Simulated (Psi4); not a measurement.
# SnCl2 (SMILES [Cl][Sn][Cl]): PBE/def2-QZVPP (density fitting, core potential, sweep point 6)

Aim: the vertical singlet–triplet gap of SnCl2 at PBE/def2-QZVPP (density fitting, core potential, sweep point 6), from 2 runs. Input form: a Python script.

The calculation is run with Psi4 1.11.

## (1) The structure to begin with

SnCl2 has 3 atoms, charge 0, and is taken as a singlet. SMILES: `[Cl][Sn][Cl]`. Geometry: relaxed at PBE0-D4/def2-TZVP.

Bond lengths: Cl1–Sn2 2.363 Å, Sn2–Cl3 2.363 Å. Angles: Cl1–Sn2–Cl3 98.4°.

## (2) The energy at PBE/def2-QZVPP (density fitting, core potential, sweep point 6)

cl2sn.py

```python
import psi4

psi4.set_memory(1600000000)
psi4.set_num_threads(1)
psi4.set_output_file('psi4.out', False)

molecule = psi4.geometry("""
Cl     1.154200     1.220700     0.756000
Sn    -0.796900     0.518900    -0.376600
Cl    -0.368200    -1.804500    -0.392600
symmetry c1
""")

psi4.set_options(dict(basis='def2-QZVPP', puream=True, scf_type='df', dft_radial_points=99, dft_spherical_points=590))

e, wfn = psi4.energy('pbe', return_wfn=True)
print(f'total energy {e:.8f} hartree = {e * 27.211386:.5f} eV')
```

Run with:

```sh
python cl2sn.py
```

psi4.out:

```text
[...]
    !!!  WARNING: ECP capability is in beta. Please check occupations closely.  !!!
[...]
  Running in c1 symmetry.
[...]
  Nuclear repulsion =  210.297974598311555
[...]
  Multiplicity = 1
[...]
  Nalpha       = 28
  Nbeta        = 28
[...]
    Number of basis functions: 222
[...]
   @DF-RKS iter   1: -1134.04914502344491   -7.26709e-01   4.56816e-03 ADIIS/DIIS
[...]
   @DF-RKS iter   9: -1134.50377926819715   -4.99090e-08   5.96965e-07 DIIS
[...]
    Orbital Energies [Eh]
    ---------------------
    Doubly Occupied:
       1A   -100.654280     2A   -100.654263     3A     -9.165290
       4A     -9.165276     5A     -6.984892     6A     -6.984878
       7A     -6.981799     8A     -6.981785     9A     -6.980145
      10A     -6.980131    11A     -4.937078    12A     -3.322053
      13A     -3.315783    14A     -3.313906    15A     -0.984736
      16A     -0.981648    17A     -0.980118    18A     -0.979994
      19A     -0.974921    20A     -0.737422    21A     -0.720909
      22A     -0.448032    23A     -0.332906    24A     -0.302887
      25A     -0.301171    26A     -0.283829    27A     -0.272487
      28A     -0.257301
[...]
  @DF-RKS Final Energy: -1134.50377926819715
   => Energetics <=
    Nuclear Repulsion Energy =            210.2979745983115549
    One-Electron Energy =               -2067.3710091274192564
    Two-Electron Energy =                 796.7599706461760434
    DFT Exchange-Correlation Energy =     -74.1907153852655767
    Empirical Dispersion Energy =           0.0000000000000000
    VV10 Nonlocal Energy =                  0.0000000000000000
    Total Energy =                      -1134.5037792681971496
[...]
 Multipole Moments:
 ------------------------------------------------------------------------------------
     Multipole            Electronic (a.u.)      Nuclear  (a.u.)        Total (a.u.)
 ------------------------------------------------------------------------------------
 L = 1.  Multiply by 2.5417464519 to convert [e a0] to [Debye]
 Dipole X            :        -34.1747068           33.1509764           -1.0237304
 Dipole Y            :         21.2103375          -20.5747249            0.6356127
 Dipole Z            :         -0.0000002           -0.0000000           -0.0000002
 Magnitude           :                                                    1.2050010
[...]
```

Standard output:

```text
total energy -1134.50377927 hartree = -30871.42026 eV
```

Run time: 13 s. Hardware: 1 thread of Intel Xeon Platinum 8488C (Sapphire Rapids), shared host; peak memory 1.2 GiB.

## (3) The triplet, same level

job.py

```python
import psi4

psi4.set_memory('1600 MB')
psi4.set_num_threads(1)
psi4.core.set_output_file('run.log', False)

geom = psi4.geometry("""
0 3
Cl     1.154200     1.220700     0.756000
Sn    -0.796900     0.518900    -0.376600
Cl    -0.368200    -1.804500    -0.392600
units angstrom
symmetry c1
""")

psi4.set_options({
    'basis': 'def2-QZVPP',
    'reference': 'uks',
    'puream': True,
    'scf_type': 'df',
    'dft_radial_points': 99,
    'dft_spherical_points': 590,
    'maxiter': 150,
})

energy_value = psi4.energy("PBE")
print(f'total energy {energy_value:.8f} hartree = {energy_value * 27.211386:.5f} eV')
for k, v in sorted(psi4.core.scalar_variables().items()):
    print(f'{k:45s} {v:18.10f}')
```

Run with:

```sh
python job.py
```

run.log:

```text
[...]
    !!!  WARNING: ECP capability is in beta. Please check occupations closely.  !!!
[...]
  Running in c1 symmetry.
[...]
  Nuclear repulsion =  210.297974598311555
[...]
  Multiplicity = 3
[...]
  Nalpha       = 29
  Nbeta        = 27
[...]
    Number of basis functions: 222
[...]
   @DF-UKS iter   1: -1133.73919773405964   -4.16762e-01   5.04574e-03 ADIIS/DIIS
[...]
   @DF-UKS iter  11: -1134.39713159145617   -4.62501e-08   3.01160e-07 DIIS
[...]
   @S^2 Observed:                2.002701329E+00
[...]
    Orbital Energies [Eh]
    ---------------------
    Alpha Occupied:
       1A   -100.681877     2A   -100.681875     3A     -9.191647
       4A     -9.191647     5A     -7.015568     6A     -7.015568
       7A     -7.006119     8A     -7.006119     9A     -7.005665
      10A     -7.005665    11A     -4.938178    12A     -3.320645
      13A     -3.319266    14A     -3.315350    15A     -0.989636
      16A     -0.984125    17A     -0.980572    18A     -0.980427
      19A     -0.979399    20A     -0.760869    21A     -0.745769
      22A     -0.465772    23A     -0.360531    24A     -0.322335
      25A     -0.315254    26A     -0.299262    27A     -0.292198
      28A     -0.288656    29A     -0.155417
    Alpha Virtual:
[...]
  @DF-UKS Final Energy: -1134.39713159145617
   => Energetics <=
    Nuclear Repulsion Energy =            210.2979745983115549
    One-Electron Energy =               -2066.5165981121908771
    Two-Electron Energy =                 795.9828459056066094
    DFT Exchange-Correlation Energy =     -74.1613539831835880
    Empirical Dispersion Energy =           0.0000000000000000
    VV10 Nonlocal Energy =                  0.0000000000000000
    Total Energy =                      -1134.3971315914561728
[...]
 Multipole Moments:
 ------------------------------------------------------------------------------------
     Multipole            Electronic (a.u.)      Nuclear  (a.u.)        Total (a.u.)
 ------------------------------------------------------------------------------------
 L = 1.  Multiply by 2.5417464519 to convert [e a0] to [Debye]
 Dipole X            :        -33.8408087           33.1509764           -0.6898323
 Dipole Y            :         21.0028400          -20.5747249            0.4281151
 Dipole Z            :          0.0000005           -0.0000000            0.0000005
 Magnitude           :                                                    0.8118812
[...]
```

On the terminal:

```text
total energy -1134.39713159 hartree = -30868.51823 eV
CURRENT ENERGY                                  -1134.3971315915
CURRENT REFERENCE ENERGY                        -1134.3971315915
DD SOLVATION ENERGY                                 0.0000000000
DFT FUNCTIONAL TOTAL ENERGY                     -1134.3971315915
DFT TOTAL ENERGY                                -1134.3971315915
DFT VV10 ENERGY                                     0.0000000000
DFT XC ENERGY                                     -74.1613539832
GRID ELECTRONS ALPHA                               28.9999999335
GRID ELECTRONS BETA                                26.9999998805
GRID ELECTRONS TOTAL                               55.9999998140
NUCLEAR REPULSION ENERGY                          210.2979745983
ONE-ELECTRON ENERGY                             -2066.5165981122
PCM POLARIZATION ENERGY                             0.0000000000
PE ENERGY                                           0.0000000000
SCF ITERATION ENERGY                            -1134.3971315915
SCF ITERATIONS                                     11.0000000000
SCF TOTAL ENERGY                                -1134.3971315915
TWO-ELECTRON ENERGY                               795.9828459056
XC GRID RADIAL POINTS                              99.0000000000
XC GRID SPHERICAL POINTS                          590.0000000000
XC GRID TOTAL POINTS                           167862.0000000000
```

It took 23 s on 1 thread of Intel Xeon Platinum 8488C (Sapphire Rapids), shared host; peak memory 1.2 GiB.

## (4) What came out

Level: PBE/def2-QZVPP (density fitting, core potential, sweep point 6).

| quantity | value |
| --- | --- |
| singlet: total energy | -1134.50378 Eh |
| singlet: dipole moment | 3.06 D |
| singlet: HOMO energy | -7.00 eV |
| singlet: LUMO energy | -3.81 eV |
| singlet: HOMO–LUMO gap | 3.19 eV |
| triplet: total energy | -1134.39713 Eh |
| triplet: dipole moment | 2.06 D |
| triplet: HOMO energy (highest over α and β) | -4.23 eV |
| triplet: ⟨S²⟩ | 2.003 |
| vertical energy of the triplet above the singlet | 2.902 eV |

**Reading.** At this shape the triplet lies 2.90 eV (280 kJ/mol) above the singlet.
